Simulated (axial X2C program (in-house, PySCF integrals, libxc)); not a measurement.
# All-electron X2C curves of DsC⁻

Aim: find the lowest determinant of DsC⁻, scan the bond at several levels and fit the constants, once spin-free and once with spin–orbit coupling.

Computed with an in-house X2C program for linear molecules on PySCF integrals. Level: all-electron X2C, Ds dyall-av2z, C dyall-av2z.

All values are calculated.

## (1) Set-up

File task.json:

```json
{"zs": [110, 6], "q": -1, "bas": ["dyall-av2z", "dyall-av2z"], "levels": ["PBE0", "HF", "B3LYP", "r2SCAN0"], "cc": false, "r0": 1.83, "npts": 10, "nst": 2, "ntry": 6, "opt": {"maxit": 7}}
```

Keys: zs atomic numbers; q charge; bas basis sets; levels methods (HF also brings MP2); cc coupled cluster on or off; r0 starting distance in Å; npts points asked for on the curve; nst determinants followed; ntry starts of the search; maxit SCF iteration limit on the curve.

Started as:

```sh
$ python so2c_b.py task.json out
```

Spin-free means the one-electron spin-free X2C Hamiltonian; two-component (2c) means X2C with spin–orbit coupling and atomic mean-field two-electron Coulomb and Gaunt terms. Basis: Ds dyall-av2z contracted to [13s15p12d8f], C dyall-av2z contracted to [7s6p2d]; Gaussian nuclei, density fitting. Masses: Ds 281.000 u, C 12.000 u.

Notation: σ, π±, δ± give the projection m of an orbital's angular momentum (0, ±1, ±2), α and β its spin, Λ and M_S the sums; ω is the projection of a spinor's total angular momentum and Ω the sum. Logs are in hartree.

The results follow Hamiltonian by Hamiltonian and level by level.

## (2) Search for the lowest determinant

PBE0 moves the distance from 1.830 Å to 1.747 Å and compares determinants there.

Spin-free determinants:

```csv
ΔE (eV),state,open shells
0.00,"M_S = 1/2, Λ = 1",beyond closed shells: π+α
0.46,"M_S = 1/2, Λ = 0",beyond closed shells: σα
2.11,"M_S = 3/2, Λ = 2","beyond closed shells: π+α, π-α, δ+α, δ+β, δ-α"
2.32,"M_S = 1/2, Λ = 2","beyond closed shells: π+α, π-α, δ+α, δ+β, δ-β"
2.99,"M_S = 3/2, Λ = 3","beyond closed shells: σα, π+α, δ+α, δ+β, δ-α"
2.99,"M_S = 3/2, Λ = 1","beyond closed shells: σα, π-α, δ+α, δ+β, δ-α"
3.11,"M_S = 1/2, Λ = 3","beyond closed shells: σα, π+α, δ+α, δ+β, δ-β"
```

Two-component determinants:

```
ΔE (eV)    state                                        open shells
   0.00  Ω = 1/2                      excess of +ω over −ω: ω = 1/2
   0.76  Ω = 5/2                      excess of +ω over −ω: ω = 5/2
   1.28  Ω = 3/2                      excess of +ω over −ω: ω = 3/2
   1.66  Ω = 7/2   excess of +ω over −ω: ω = -1/2, ω = 3/2, ω = 5/2
   1.91  Ω = 3/2   excess of +ω over −ω: ω = 1/2, ω = -3/2, ω = 5/2
   2.05  Ω = 1/2  excess of +ω over −ω: ω = -1/2, ω = -3/2, ω = 5/2
   2.06  Ω = 9/2    excess of +ω over −ω: ω = 1/2, ω = 3/2, ω = 5/2
```

## (3) PBE0, spin-free

State followed: M_S = 1/2, Λ = 1 (beyond closed shells: π+α). The scan is laid around 1.747 Å, a first estimate of the minimum, and this SCF restarts from the orbitals of the search.

Output at 1.747 Å:

```text
spin-free X2C-1e  PBE0
basis functions 209  fitting functions 1139  grid points 5074
iter        total energy     max residual
   1     -44815.546271953     3.76e-05
   2     -44815.546271924     7.33e-05
   3     -44815.546271984     1.85e-05
   4     -44815.546271989     1.09e-05
   5     -44815.546271995     6.76e-06
   6     -44815.546271997     1.13e-06
   7     -44815.546271997     5.64e-07
converged
one-electron -60742.99457468  Coulomb 16424.10886391  exact exchange -170.61370228  xc functional -525.96498099  nuclear repulsion 199.91812204
```

Along the bond, energies from the lowest point:

```tsv
R (Å)	E (eV)	μ (D)	HOMO (eV)	LUMO (eV)	iterations
1.520	not converged	n/a	n/a	n/a	14
1.590	not converged	n/a	n/a	n/a	14
1.642	not converged	n/a	n/a	n/a	14
1.695	not converged	n/a	n/a	n/a	14
1.747	0.0000	-3.28	1.01	2.06	7
1.808	0.0573	-3.55	0.96	2.11	14
1.869	0.2388	-3.75	0.87	2.16	14
1.948	not converged	n/a	n/a	n/a	14
2.044	not converged	n/a	n/a	n/a	14
2.184	not converged	n/a	n/a	n/a	14
```

Dipoles are positive if C is the positive end and refer to the centre of mass.

No constants are quoted: only 3 points converged.

## (4) HF, spin-free

Output at 1.747 Å:

```text
spin-free X2C-1e  HF
basis functions 209  fitting functions 1139  grid points 5074
iter        total energy     max residual
   1     -44801.422397844     2.90e+00
   2     -44801.472965505     1.94e-02
   3     -44801.474578990     8.31e-03
   4     -44801.475119859     6.61e-03
   5     -44801.476040319     1.99e-03
   6     -44801.476342262     1.89e-03
   7     -44801.476572089     1.02e-03
   8     -44801.476674558     5.82e-04
   9     -44801.476694394     6.13e-04
  10     -44801.476749834     1.10e-03
  11     -44801.476766445     4.86e-04
  12     -44801.476777681     3.98e-04
  13     -44801.476795922     3.45e-04
  14     -44801.476811404     4.30e-04
NOT converged
one-electron -60744.75084172  Coulomb 16425.94052078  exact exchange -682.58462198  xc functional 0.00000000  nuclear repulsion 199.91812204
```

No constants are quoted: only 0 points converged.

## (5) B3LYP, spin-free

Output at 1.747 Å:

```text
spin-free X2C-1e  B3LYP
basis functions 209  fitting functions 1139  grid points 5074
iter        total energy     max residual
   1     -44816.104698321     2.89e-01
   2     -44816.105049057     6.36e-03
   3     -44816.092779046     2.55e-02
   4     -44816.105948726     3.87e-03
   5     -44816.106204869     2.22e-03
   6     -44816.106265111     4.26e-04
   7     -44816.106268394     4.53e-05
   8     -44816.106268509     2.36e-05
   9     -44816.106268515     1.99e-05
converged
one-electron -60741.52189778  Coulomb 16422.61074849  exact exchange -136.48305342  xc functional -560.63018784  nuclear repulsion 199.91812204
```

No constants are quoted: only 1 points converged.

## (6) r2SCAN0, spin-free

The SCF at the reference distance of 1.747 Å:

```text
spin-free X2C-1e  r2SCAN0
basis functions 209  fitting functions 1139  grid points 5074
iter        total energy     max residual
   1     -44813.419060521     1.08e+00
   2     -44813.425689643     6.59e-03
   3     -44813.421954276     1.65e-02
   4     -44813.426106627     1.30e-03
   5     -44813.426133169     4.89e-04
   6     -44813.426138884     5.61e-04
   7     -44813.426145024     1.30e-04
   8     -44813.426147384     4.36e-05
   9     -44813.426147509     4.53e-05
  10     -44813.426147588     3.17e-05
  11     -44813.426147616     2.21e-05
  12     -44813.426147627     1.97e-05
  13     -44813.426147632     7.81e-06
converged
one-electron -60743.69079836  Coulomb 16424.82438247  exact exchange -170.62418245  xc functional -523.85367133  nuclear repulsion 199.91812204
```

No constants are quoted: only 1 points converged.

## (7) A higher determinant, spin-free

State: M_S = 1/2, Λ = 0 (beyond closed shells: σα).

Output at the reference distance:

```text
spin-free X2C-1e  PBE0
basis functions 209  fitting functions 1139  grid points 5074
iter        total energy     max residual
   1     -44815.529318347     2.78e-05
   2     -44815.529318345     5.71e-05
   3     -44815.529318380     2.02e-05
   4     -44815.529318389     9.01e-06
   5     -44815.529318400     7.12e-06
   6     -44815.529318401     1.83e-06
converged
one-electron -60737.02148160  Coulomb 16418.09772065  exact exchange -170.60247583  xc functional -525.92120366  nuclear repulsion 199.91812204
```

```tsv
R (Å)	E above the lowest PBE0 point (eV)
1.520	n/a
1.590	n/a
1.642	n/a
1.695	0.526
1.747	0.461
1.808	n/a
1.869	n/a
1.948	n/a
2.044	n/a
```

No constants are quoted: only 2 points converged.

## (8) PBE0, 2c

State followed: Ω = 1/2 (excess of +ω over −ω: ω = 1/2). The scan is laid around 1.747 Å, a first estimate of the minimum, and this SCF restarts from the orbitals of the search.

The SCF at the reference distance of 1.747 Å:

```text
two-component X2C + atomic mean field  PBE0
basis functions 209  fitting functions 1139  grid points 5074
iter        total energy     max residual
   1     -45008.455411592     1.67e-05
   2     -45008.455411596     2.25e-05
   3     -45008.455411600     1.45e-05
   4     -45008.455411602     4.75e-06
   5     -45008.455411604     3.23e-06
converged
one-electron -60902.93240175  Coulomb 16453.07406359  exact exchange -171.29636751  xc functional -528.83879923  nuclear repulsion 199.91812204  atomic mean-field constant -58.38002875
```

Along the bond, energies from the lowest point:

```tsv
R (Å)	E (eV)	μ (D)	HOMO (eV)	LUMO (eV)	iterations
1.520	not converged	n/a	n/a	n/a	14
1.590	0.8157	-2.48	0.55	2.25	14
1.642	0.3204	-2.65	0.48	2.28	14
1.695	0.0675	-2.81	0.40	2.29	13
1.747	0.0000	-2.96	0.33	2.26	5
1.808	not converged	n/a	n/a	n/a	14
1.869	not converged	n/a	n/a	n/a	14
1.948	not converged	n/a	n/a	n/a	14
2.044	not converged	n/a	n/a	n/a	14
2.184	not converged	n/a	n/a	n/a	14
```

Dipoles are positive if C is the positive end and refer to the centre of mass.

No constants are quoted: only 4 points converged.

## (9) HF, 2c

The SCF at the reference distance of 1.747 Å:

```text
two-component X2C + atomic mean field  HF
basis functions 209  fitting functions 1139  grid points 5074
iter        total energy     max residual
   1     -44993.505714914     3.00e+00
   2     -44993.558097817     2.79e-02
   3     -44993.560129559     6.18e-03
   4     -44993.560596851     6.42e-03
   5     -44993.561342219     2.11e-03
   6     -44993.561659110     2.04e-03
   7     -44993.561986169     1.21e-03
   8     -44993.562229091     1.09e-03
   9     -44993.562311758     1.11e-03
  10     -44993.562798087     2.99e-03
  11     -44993.563067947     1.39e-03
  12     -44993.563182989     1.19e-03
  13     -44993.563530768     9.35e-04
  14     -44993.563575582     6.01e-04
NOT converged
one-electron -60902.53617854  Coulomb 16452.72878593  exact exchange -685.29430118  xc functional 0.00000000  nuclear repulsion 199.91812204  atomic mean-field constant -58.38002875
```

No constants are quoted: only 0 points converged.

## (10) B3LYP, 2c

The SCF at the reference distance of 1.747 Å:

```text
two-component X2C + atomic mean field  B3LYP
basis functions 209  fitting functions 1139  grid points 5074
iter        total energy     max residual
   1     -45009.124339139     2.71e-01
   2     -45009.124714220     7.13e-03
   3     -45009.110075062     3.03e-02
   4     -45009.125728948     2.59e-03
   5     -45009.125841997     1.75e-03
   6     -45009.125875324     4.15e-04
   7     -45009.125877920     5.17e-05
   8     -45009.125877970     1.96e-05
   9     -45009.125877975     1.28e-05
converged
one-electron -60901.72328859  Coulomb 16451.84500151  exact exchange -137.03031721  xc functional -563.75536698  nuclear repulsion 199.91812204  atomic mean-field constant -58.38002875
```

No constants are quoted: only 3 points converged.

## (11) r2SCAN0, 2c

The SCF at the reference distance of 1.747 Å:

```text
two-component X2C + atomic mean field  r2SCAN0
basis functions 209  fitting functions 1139  grid points 5074
iter        total energy     max residual
   1     -45005.604704255     1.08e+00
   2     -45005.612956989     1.42e-02
   3     -45005.607593202     2.02e-02
   4     -45005.613398201     2.55e-03
   5     -45005.613482349     1.02e-03
   6     -45005.613497796     1.31e-04
   7     -45005.613498461     9.19e-05
   8     -45005.613498948     3.98e-05
   9     -45005.613499093     3.08e-05
  10     -45005.613499147     7.31e-05
  11     -45005.613499226     4.48e-05
  12     -45005.613499243     4.19e-05
  13     -45005.613499257     7.98e-06
  14     -45005.613499258     6.53e-06
converged
one-electron -60902.98460959  Coulomb 16453.12703961  exact exchange -171.30193473  xc functional -525.99208785  nuclear repulsion 199.91812204  atomic mean-field constant -58.38002875
```

No constants are quoted: only 1 points converged.

## (12) A higher determinant, 2c

State: Ω = 5/2 (excess of +ω over −ω: ω = 5/2).

Output at the reference distance:

```text
two-component X2C + atomic mean field  PBE0
basis functions 209  fitting functions 1139  grid points 5074
iter        total energy     max residual
   1     -45008.427605382     1.53e-05
   2     -45008.427605396     1.33e-05
   3     -45008.427605400     1.26e-05
   4     -45008.427605405     1.04e-05
   5     -45008.427605409     2.74e-06
   6     -45008.427605410     7.22e-07
converged
one-electron -60897.07739355  Coulomb 16447.19251786  exact exchange -171.29154302  xc functional -528.78927999  nuclear repulsion 199.91812204  atomic mean-field constant -58.38002875
```

```tsv
R (Å)	E above the lowest PBE0 point (eV)
1.520	3.253
1.590	1.905
1.642	1.286
1.695	0.923
1.747	0.757
1.808	0.751
1.869	0.894
1.948	n/a
2.044	n/a
```

No constants are quoted: too few points lie around the minimum for a second fit to confirm the first.

## (13) The 2c curves together

Energy (eV) of the followed determinant, 2c, from each level's lowest point:

```tsv
R (Å)	PBE0	B3LYP
1.520	n/a	n/a
1.590	0.816	n/a
1.642	0.320	n/a
1.695	0.068	0.102
1.747	0.000	0.000
1.808	n/a	0.056
1.869	n/a	n/a
1.948	n/a	n/a
2.044	n/a	n/a
2.184	n/a	n/a
```

The whole job took 6.4 min on 1 thread of Arm Neoverse N1, shared host; peak memory 0.44 GiB.

## (14) What came out

No curve gave constants.

**Reading.** One setting of the input is poor: too few iterations allowed (7 iterations an attempt). 
